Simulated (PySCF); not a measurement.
**SnH2 (SMILES [H][Sn][H]) at CCSDTQ/STO-3G**

What is the energy change on altering one bond length of SnH2 at CCSDTQ/STO-3G? 

Program for the calculation: PySCF 2.14.0.

10 further runs of the same task are left out: 1 that didn't finish, 9 set aside as unsound or not needed.

### Step 1. The structure to begin with

SnH2: 3 atoms, total charge 0, spin state singlet. SMILES: `[H][Sn][H]`. The shape comes from GFN2-xTB, which is rough for such elements, and wasn't checked as a minimum.

Bond lengths: Sn1–H2 1.800 Å, Sn1–H3 1.800 Å. Angles: H2–Sn1–H3 87.0°.

### Step 2. A single-point energy at CCSDTQ/STO-3G

geometry.xyz

```xyz
3

Sn     0.005160    -0.008860    -0.870070
H      1.236480    -0.017770     0.442810
H     -1.241640     0.026630     0.427260
```

run.py

```python
from pyscf import gto, scf, cc

system = gto.M(
    atom='geometry.xyz',
    verbose=3,
    spin=0,
    max_memory=1860,
    basis='sto-3g',
)

mf = scf.RHF(system)
mf.conv_tol = 1e-10
mf.kernel()
if not mf.converged:
    mf = mf.newton().run(mf.mo_coeff, mf.mo_occ)

mycc = cc.CCSDTQ(mf, frozen=18)
mycc.kernel()
e_final = mycc.e_tot
print('E = %.10f Eh' % e_final)
```

On the command line:

```
$ OMP_NUM_THREADS=1 python run.py
```

Log:

```text
converged SCF energy = -5964.37265710648
_make_eris_incore_RCCSDTQ
RCCSDTQ converged
E(RCCSDTQ) = -5964.426282306143   E_corr = -0.05362519965929485
E_corr(same-spin) = -9.23194070710631e-05
E_corr(oppo-spin) = -0.0535328802522238
E = -5964.4262823061 Eh
```

Wall time 1.7 s (1 thread of AMD EPYC 9R45 (Zen 5), shared host); peak memory 0.11 GiB.

### Step 3. The distorted shape, same level

run.py

```python
from pyscf import gto, cc

molecule = gto.Mole()
molecule.atom = '''
Sn  -0.241131  -0.007078  -1.132675
H    1.236480  -0.017770   0.442810
H   -1.487931   0.028412   0.164655
'''
molecule.verbose = 3
molecule.max_memory = 1860
molecule.basis = 'sto-3g'
molecule.charge = 0
molecule.build()

hf = molecule.RHF()
hf.conv_tol = 1e-10
hf.kernel()
if not hf.converged:
    hf = hf.newton().run(hf.mo_coeff, hf.mo_occ)

mycc = cc.CCSDTQ(hf, frozen=18)
mycc.kernel()
e_final = mycc.e_tot
print(f'total energy: {e_final:.8f} hartree')
```

On the command line:

```
$ OMP_NUM_THREADS=1 python run.py
```

Log:

```text
converged SCF energy = -5964.32356288969
_make_eris_incore_RCCSDTQ
RCCSDTQ converged
E(RCCSDTQ) = -5964.390819240329   E_corr = -0.0672563506429651
E_corr(same-spin) = -9.55459076541278e-05
E_corr(oppo-spin) = -0.067160804735311
total energy: -5964.39081924 hartree
```

It took 1.9 s on 1 thread of AMD EPYC 9R45 (Zen 5), shared host; peak memory 0.13 GiB.

### Step 4. Summary of results

Level: CCSDTQ/STO-3G, 18 core orbitals frozen.

| quantity | value |
| --- | --- |
| first shape: total energy | -5964.42628 Eh |
| first shape: dipole moment (Hartree–Fock density) | 0.08 D |
| first shape: HOMO energy (Hartree–Fock orbitals) | -5.11 eV |
| first shape: LUMO energy (Hartree–Fock orbitals) | 4.51 eV |
| first shape: HOMO–LUMO gap (Hartree–Fock orbitals) | 9.62 eV |
| first shape: correlation energy (18 core orbitals frozen) | -53.6 mEh |
| first shape: T1 diagnostic | 0.007 |
| distorted shape: total energy | -5964.39082 Eh |
| distorted shape: dipole moment (Hartree–Fock density) | 0.83 D |
| distorted shape: HOMO energy (Hartree–Fock orbitals) | -5.14 eV |
| distorted shape: LUMO energy (Hartree–Fock orbitals) | 4.35 eV |
| distorted shape: HOMO–LUMO gap (Hartree–Fock orbitals) | 9.49 eV |
| distorted shape: correlation energy (18 core orbitals frozen) | -67.3 mEh |
| distorted shape: T1 diagnostic | 0.010 |
| energy change with the Sn1–H2 bond stretched from 1.800 to 2.160 Å | 0.965 eV |

In words: With the Sn1–H2 bond stretched from 1.800 to 2.160 Å the energy rises by 0.96 eV (93.1 kJ/mol). The first shape isn't relaxed at this level, so the change isn't measured from a minimum. The minimal basis adds a large error of its own. Relativity is left out (first shape) although the molecule holds a heavy atom. Relativity is left out (distorted shape) although the molecule holds a heavy atom.
